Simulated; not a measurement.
**AsH2 (doublet): inputs that go wrong at scale of all distances = 1.133**

2 inputs are run for AsH2 (doublet) as typed; the log has to tell whether the result can be used and what must change.

Computed with an electronic-structure code, Gaussian basis. Level: the settings change from run to run.

22 further runs of the same task are left out: 4 for a known fault of the program, 12 that didn't finish, 6 set aside as unsound or not needed.

**1. The geometry**

The geometry derives from a PBE0/def2-TZVP stationary point (not a proven minimum). All distances are scaled together. No spin-orbit coupling is included. 

3 atoms, charge 0, spin multiplicity 2.

Atoms are counted from 1 here; the program's logs count them from 0.

Bond lengths: As1–H2 1.729 Å, As1–H3 1.729 Å. Angles: H2–As1–H3 90.7°.

Geometry (Å):

```
As    0.0000   -0.0318    0.0000
H     0.0000    1.1834   -1.2303
H     0.0000    1.1834    1.2303
```

**2. Input 1**

Input file in.yaml:

```yaml
crystal:
  periodic: [false, false, false]
  atoms:
    - {symbol: As, position_ang: [0.000000, -0.031842, 0.000000]}
    - {symbol: H, position_ang: [0.000000, 1.183419, -1.230321]}
    - {symbol: H, position_ang: [0.000000, 1.183410, 1.230329]}
basis:
  gaussian: {orbitals: STO-3G}
magnetization: {spin_polarized: false, initial_magnetization: 1}
hamiltonian: {xc: pbe}
correlation: {method: fic_mrcisd_q, electrons: all, active_space: {window: {electrons: 3, orbitals: 3}}}
```

Started as:

```console
dft run in.yaml --threads 1 --pin off --events-out ev --progress --plain --max-ram 2393MiB
```

Log:

```text
Error: invalid value for `correlation.active_space`: it starts from restricted Hartree–Fock orbitals; set hamiltonian.xc: hf without magnetization.spin_polarized
```

Run time: 0.03 s. Hardware: 1 thread of Arm Neoverse V1, shared host.

What is wrong: The run was refused. An active space is asked on a functional's orbitals. To mend it, start from Hartree-Fock.

**3. Input 2**

Input file in.yaml:

```yaml
crystal:
  periodic: [false, false, false]
  atoms:
    - {symbol: As, position_ang: [0.000000, -0.031842, 0.000000]}
    - {symbol: H, position_ang: [0.000000, 1.183419, -1.230321]}
    - {symbol: H, position_ang: [0.000000, 1.183410, 1.230329]}
basis:
  gaussian: {orbitals: def2-SVP, fitting: {mean_field: def2-universal-jkfit}}
magnetization: {spin_polarized: false, initial_magnetization: 1}
correlation: {method: sc_nevpt2, electrons: outside_noble_gas}
```

The command is unchanged.

Log:

```text
Error: this correlation method needs an active space: name one as the reference
```

Run time: 0.03 s. Hardware: 1 thread of Arm Neoverse V1, shared host.

**Diagnosis.** The run was refused. This method needs an active space and has none. Fix: add an active_space block.

**4. Summary**

```
input                 level    ended                                                cause    time
    1  MRCISD+Q(3,3)/STO-3G  refused  an active space is asked on a functional's orbitals  0.03 s
    2  'sc_nevpt2'/def2-SVP  refused       this method needs an active space and has none  0.03 s
```

2 refused.
